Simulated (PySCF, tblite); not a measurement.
**C3H5BrO3Si: geometry, infrared bands and NMR shifts**

Wanted: the infrared bands and NMR shifts of C3H5BrO3Si (`CC(=O)[Si@@H](Br)OC=O`), by calculation.

Programs: tblite 0.8.0 and PySCF 2.14.0, with density-fitted response routines of our own. Each step states its level of theory. These are calculated values for one molecule in the gas phase, unless marked as measured. Atoms are numbered from 0 throughout.

### Step 1. The molecule as given

13 atoms, charge 0, multiplicity 1; geometry from: force field or distance geometry start.

Bonds of the start (Å): C0–C1 1.49, C1–O2 1.24, C1–Si3 1.89, Si3–Br4 2.22, Si3–O5 1.66, O5–C6 1.35, C6–O7 1.21, C0–H8 1.09, C0–H9 1.10, C0–H10 1.09, Si3–H11 1.48, C6–H12 1.10.

### Step 2. Geometry optimisation with GFN2-xTB

What the job is given:

```
{"job": {"kind": "relax", "xc": "GFN2-xTB", "basis": "xTB"}, "charge": 0, "multiplicity": 1}
C     -1.931900    -0.624000    -0.249400
C     -0.932400     0.011800     0.650900
O     -0.899200    -0.146500     1.880700
Si     0.413200     1.094800    -0.124900
Br     0.153200     3.196600     0.544400
O      1.959800     0.627600     0.263800
C      2.384300    -0.632500     0.047200
O      1.752300    -1.531800    -0.467400
H     -2.483700     0.147400    -0.794500
H     -2.660200    -1.195100     0.353500
H     -1.452000    -1.304900    -0.949300
H      0.279200     1.098400    -1.597500
H      3.413100    -0.741400     0.424700
```

Started as:

```bash
> OMP_NUM_THREADS=1 python probes_run.py task.json out
```

This one command runs all jobs of the session in turn.

The program printed:

```text
step      E/eV     max force
  0    -735.93141    2.326
  1    -735.98197    2.583
  2    -736.05649    0.430
  3    -736.06652    0.339
  4    -736.07887    0.440
  5    -736.08686    0.342
  6    -736.09838    0.362
  7    -736.10896    0.279
  8    -736.11396    0.197
  9    -736.11809    0.128
 10    -736.12041    0.147
 11    -736.12280    0.157
 12    -736.12490    0.112
 13    -736.12671    0.129
 14    -736.12806    0.112
 15    -736.12921    0.102
 16    -736.13035    0.105
 17    -736.13142    0.085
 18    -736.13221    0.060
 19    -736.13272    0.054
 20    -736.13313    0.062
 21    -736.13362    0.072
 22    -736.13421    0.060
 23    -736.13477    0.068
 24    -736.13518    0.045
 25    -736.13547    0.050
 26    -736.13579    0.064
 27    -736.13618    0.060
 28    -736.13659    0.059
 29    -736.13702    0.056
 30    -736.13754    0.060
 31    -736.13824    0.082
 32    -736.13904    0.090
 33    -736.13968    0.070
 34    -736.14006    0.045
 35    -736.14033    0.048
 36    -736.14063    0.060
 37    -736.14095    0.059
 38    -736.14128    0.048
 39    -736.14161    0.056
 40    -736.14195    0.053
 41    -736.14224    0.043
 42    -736.14243    0.033
 43    -736.14256    0.030
 44    -736.14269    0.034
 45    -736.14285    0.045
 46    -736.14302    0.038
 47    -736.14315    0.025
 48    -736.14326    0.025
 49    -736.14333    0.024
 50    -736.14339    0.021
 51    -736.14341    0.011
 52    -736.14343    0.010
```

The steps of the relaxation: (not every step is listed)

```csv
step,energy from step 0 (eV),largest force (eV/Å)
0,0.0000,2.3258
1,-0.0506,2.5829
2,-0.1251,0.4296
3,-0.1351,0.3388
4,-0.1475,0.4396
5,-0.1554,0.3420
6,-0.1670,0.3624
7,-0.1775,0.2791
8,-0.1825,0.1974
11,-0.1914,0.1566
14,-0.1966,0.1115
17,-0.2000,0.0846
20,-0.2017,0.0625
23,-0.2034,0.0678
26,-0.2044,0.0642
29,-0.2056,0.0560
32,-0.2076,0.0903
35,-0.2089,0.0484
38,-0.2099,0.0480
41,-0.2108,0.0435
44,-0.2113,0.0344
47,-0.2117,0.0249
48,-0.2119,0.0252
49,-0.2119,0.0244
50,-0.2120,0.0212
51,-0.2120,0.0114
52,-0.2120,0.0100
```

Close pairs (by a distance rule), those that changed most:

```csv
bond,before (Å),after (Å),change (Å)
C1–Si3,1.894,1.932,+0.039
Si3–Br4,2.221,2.184,-0.038
O5–C6,1.347,1.312,-0.035
C1–O2,1.240,1.207,-0.034
Si3–H11,1.479,1.450,-0.029
C6–O7,1.214,1.194,-0.019
C0–H9,1.105,1.087,-0.017
C0–C1,1.488,1.495,+0.007
```

The end geometry stands in the next job.

### Step 3. Vibrational analysis with GFN2-xTB

What the job is given:

```
{"job": {"kind": "ir", "xc": "GFN2-xTB", "basis": "xTB"}, "charge": 0, "multiplicity": 1}
C     -1.946248    -0.664573    -0.213181
C     -0.863272    -0.039822     0.606255
O     -0.690521    -0.265407     1.779147
Si     0.400758     1.141246    -0.254201
Br     0.318036     3.162577     0.567475
O      1.908470     0.679993     0.273793
C      2.265662    -0.572104     0.110845
O      1.607966    -1.372590    -0.483047
H     -2.478586     0.099393    -0.775935
H     -2.634313    -1.224100     0.416121
H     -1.474313    -1.341066    -0.925314
H      0.346488     1.179111    -1.702256
H      3.235486    -0.782172     0.582571
```

The program printed:

```text
mode    cm-1     km/mol
  1       8.5      3.43
  2      54.0      2.73
  3      71.1      5.66
  4      92.1     11.70
  5     121.1     12.57
  6     131.7      0.81
  7     144.9     11.15
  8     242.9      0.44
  9     297.9     20.83
 10     411.9     73.10
 11     443.0     14.24
 12     491.9     35.02
 13     605.9     65.16
 14     656.9    114.97
 15     671.9    144.07
 16     700.3    175.50
 17     779.0    144.09
 18     946.2      5.87
 19     951.0      1.62
 20     985.3      0.89
 21    1138.8     64.90
 22    1189.3    390.90
 23    1329.2     31.00
 24    1357.7     45.21
 25    1437.0     15.42
 26    1442.7     16.62
 27    1738.7    221.07
 28    1770.0    375.25
 29    2379.5    205.79
 30    2881.1     66.99
 31    3009.0      2.53
 32    3025.9      8.49
 33    3046.0      9.33
```

Hardware: 1 thread of Arm Neoverse N1, shared host.

Which atoms move in the most intense modes:

```
cm⁻¹  km/mol                                 atoms
 657   115.0                     H11 63 %, C6 12 %
 672   144.1                    H11 49 %, Si3 19 %
 700   175.5  Si3 37 %, H11 24 %, C6 14 %, O5 14 %
 779   144.1            O5 58 %, O7 19 %, Si3 11 %
1189   390.9                      O5 48 %, C6 42 %
1739   221.1                      C1 59 %, O2 39 %
1770   375.2                      C6 57 %, O7 40 %
2380   205.8                              H11 97 %
```

### Step 4. NMR shieldings: PBE0/pcSseg-1

Settings changed since step 3:

```diff
@@ -1,2 +1,2 @@
-{"job": {"kind": "ir", "xc": "GFN2-xTB", "basis": "xTB"}, "charge": 0, "multiplicity": 1}
+{"job": {"kind": "nmr", "xc": "PBE0", "basis": "pcSseg-1"}, "charge": 0, "multiplicity": 1}
 C     -1.946248    -0.664573    -0.213181
```

With the program's defaults for keys left out, this is: GIAO PBE0/pcSseg-1 NMR shielding, non-relativistic, gas phase.

The program printed:

```text
coarse grid: 57184 points
cycle   1  E = -3205.3511708818  dE =  2.251e-01  |g| = 1.344e+00  |ddm| = 3.478e+00
cycle   2  E = -3204.5410068887  dE =  8.102e-01  |g| = 2.354e+00  |ddm| = 2.768e+00
cycle   3  E = -3205.5793870289  dE = -1.038e+00  |g| = 4.600e-01  |ddm| = 2.361e+00
cycle   4  E = -3205.6120587357  dE = -3.267e-02  |g| = 1.904e-01  |ddm| = 3.933e-01
cycle   5  E = -3205.6180419414  dE = -5.983e-03  |g| = 3.855e-02  |ddm| = 1.256e-01
cycle   6  E = -3205.6182173003  dE = -1.754e-04  |g| = 1.694e-02  |ddm| = 2.699e-02
cycle   7  E = -3205.6182646323  dE = -4.733e-05  |g| = 6.201e-03  |ddm| = 1.329e-02
cycle   8  E = -3205.6182711688  dE = -6.536e-06  |g| = 1.518e-03  |ddm| = 4.596e-03
final grid: 119112 points
cycle   9  E = -3205.6182741736  dE =  9.338e-07  |g| = 2.745e-03  |ddm| = 3.836e-03
cycle  10  E = -3205.6182695722  dE =  4.601e-06  |g| = 5.669e-03  |ddm| = 5.772e-03
cycle  11  E = -3205.6182756308  dE = -6.059e-06  |g| = 4.563e-04  |ddm| = 3.944e-03
cycle  12  E = -3205.6182756764  dE = -4.561e-08  |g| = 4.281e-05  |ddm| = 3.379e-04
cycle  13  E = -3205.6182756768  dE = -3.292e-10  |g| = 1.297e-05  |ddm| = 3.401e-05
converged SCF energy = -3205.6182756768

GIAO shielding tensors (ppm)
atom      isotropic    diamagn.    paramagn.     s11        s22        s33       span
  0 C      148.196     252.092    -103.896    116.074    138.879    189.634     73.559
  1 C      -47.363     256.915    -304.278   -121.862   -114.624     94.397    216.259
  2 O     -469.036     401.461    -870.497  -1255.225   -501.875    349.992   1605.217
  3 Si     380.472     879.907    -499.435    331.550    389.890    419.975     88.424
  4 Br    2673.769    3125.055    -451.286   2446.241   2690.906   2884.159    437.918
  5 O      106.020     399.946    -293.926    -43.894    143.514    218.441    262.335
  6 C       19.756     247.529    -227.774    -79.647     58.087     80.827    160.473
  7 O     -125.630     404.175    -529.805   -366.615   -252.803    242.529    609.143
  8 H       29.111      29.567      -0.456     26.409     29.633     31.292      4.883
  9 H       29.329      28.804       0.525     26.552     27.039     34.397      7.845
 10 H       28.880      30.438      -1.557     25.947     28.470     32.224      6.276
 11 H       25.830      29.531      -3.701     22.203     23.770     31.516      9.314
 12 H       23.840      25.894      -2.054     19.600     23.407     28.513      8.913
```

Run time: 74 s. Hardware: 1 thread of Arm Neoverse N1, shared host; peak memory 0.8 GiB.

Shifts follow as δ = σ(reference) − σ, with reference shieldings (ppm) from runs at the same level and on the same kind of geometry: ¹H TMS 31.72, ¹³C TMS 186.9, ²⁹Si TMS 349.2, ¹⁷O H2O 336.1, ⁷⁹Br HBr 2622. The references are single molecules in the gas phase, so shifts against H2O, NH3, PH3, H3PO4 or CFCl3 are not on the usual liquid scales and can be off by tens of ppm. Atoms listed in one row are averaged.

```csv
atoms,environment,σ (ppm),δ (ppm),δ scaled to CDCl3
C1,carbonyl carbon,-47.4,234.3,226.8
C6,carbonyl carbon,19.8,167.2,161.2
C0,methyl carbon α to a carbonyl,148.2,38.7,35.9
H12,hydrogen on a carbonyl carbon,23.84,7.88,7.53
H11,"hydrogen on a silicon bonded to C, Br, O",25.83,5.89,–
"H8, H9, H10",hydrogen on a methyl carbon α to a carbonyl,29.11,2.61,2.57
O2,carbonyl oxygen,-469.0,805.1,–
O7,carbonyl oxygen,-125.6,461.7,–
O5,"oxygen bonded to C, Si",106.0,230.1,–
Si3,"silicon bonded to C, Br, O, H",380.5,-31.3,–
Br4,bromine bonded to Si,2674,-52,–
```

The scaled column applies a straight-line fit of computed shieldings to shifts measured in CDCl3, with any fitted terms for Cl, Br or S neighbours (root-mean-square error 0.16 ppm for H, 1.9 ppm for C).

Charges from the same density, by scheme (e):

```
atoms  Mulliken    IAO  Hirshfeld  ESP fit
   C0     -0.25  -0.48      -0.12    -0.62
   C1     -0.07   0.15       0.08     0.64
   O2     -0.33  -0.37      -0.21    -0.44
  Si3      0.95   0.98       0.38     0.00
  Br4     -0.32  -0.22      -0.08    -0.05
   O5     -0.53  -0.57      -0.19    -0.34
   C6      0.46   0.42       0.19     0.71
   O7     -0.41  -0.44      -0.24    -0.51
```

Mayer bond orders: C0–C1 1.00, C1–O2 1.93, C1–Si3 0.79, Si3–Br4 1.01, Si3–O5 0.84, O5–C6 1.12, C6–O7 1.92.

The fields below are evaluated on a grid from the run's orbitals.

Frontier orbitals at PBE0/pcSseg-1, with the share of their density that lies nearest to each atom:

```csv
orbital,energy (eV),lies on
HOMO,-7.28,O2 51 %; C1 13 %; Si3 10 %
LUMO,-1.69,C1 37 %; O2 26 %; Si3 13 %
```

ELF in a plane through or near 4 of the atoms.

Ten even steps from '0' (0.00) to '9' (0.99):
```
0000000000000000000000000000
0000000000111100000000000000
0000000013556542000000000000
0000000147888876200000000000
0000000368855887400000000000
0000000147766764100000000000
0000000001577752000000000000
0000001322205114100463000000
0000015888727238414997100000
0000002764851698566885100000
0000001377410355678164100000
0002899842542001365688410000
0002999947777200266455200000
0000687215876200021000000000
0000000004653000000000000000
0000000000100000000000000000
0000000000000000000000000000
0000000000000000000000000000
0000000000000000000000000000
0000000000000000000000000000
```
The map spans 11.4 Å across and 11.3 Å up, centred on the molecule. Atoms in the plane (x, y in Å): C0 (2.0, -0.4), Si3 (-0.6, 1.1), O5 (-2.0, 0.4), C6 (-2.2, -0.9).

On the surface of density 0.002 e/bohr³ the electrostatic potential runs from -1.39 V near O2 to 1.64 V near H8.

### Step 5. Summary of results

| quantity | value |
| --- | --- |
| strongest single infrared mode (GFN2-xTB) | 1189 cm⁻¹, 391 km/mol |
| zero-point energy (GFN2-xTB) | 49.4 kcal/mol |
| ¹³C shifts against TMS (PBE0/pcSseg-1) | 234.3, 167.2, 38.7 ppm |
| ¹H shifts against TMS (PBE0/pcSseg-1, means over atoms taken as alike) | 7.88, 5.89, 2.61 ppm |
| ¹⁷O shifts against H2O (PBE0/pcSseg-1) | 805.1, 461.7, 230.1 ppm |
| ²⁹Si shifts against TMS (PBE0/pcSseg-1) | -31.3 ppm |
| ⁷⁹Br shifts against HBr (PBE0/pcSseg-1) | -52 ppm |
| surface potential, least and greatest | -1.39 V and 1.64 V |

What this shows: Over 52 steps the energy fell by 0.212 eV; of the close pairs, C1–Si3 changed most, 1.894 to 1.932 Å. No mode is imaginary among the 33: a minimum at this level. The strongest single mode, at 1189 cm⁻¹, moves mainly O5 and C6. Unscaled tight-binding wavenumbers are off by several per cent, some by more. Its intensities can rank the bands wrongly. At PBE0/pcSseg-1: The largest span, 1605 ppm, is at O2, where the paramagnetic term is -870 ppm. At PBE0/pcSseg-1, counted by nearest atom on the grid, the HOMO lies on O2 51 %; C1 13 %, the LUMO on C1 37 %; O2 26 %. Spin-orbit coupling is left out, which matters for shieldings and couplings at and beside the heavy atoms.
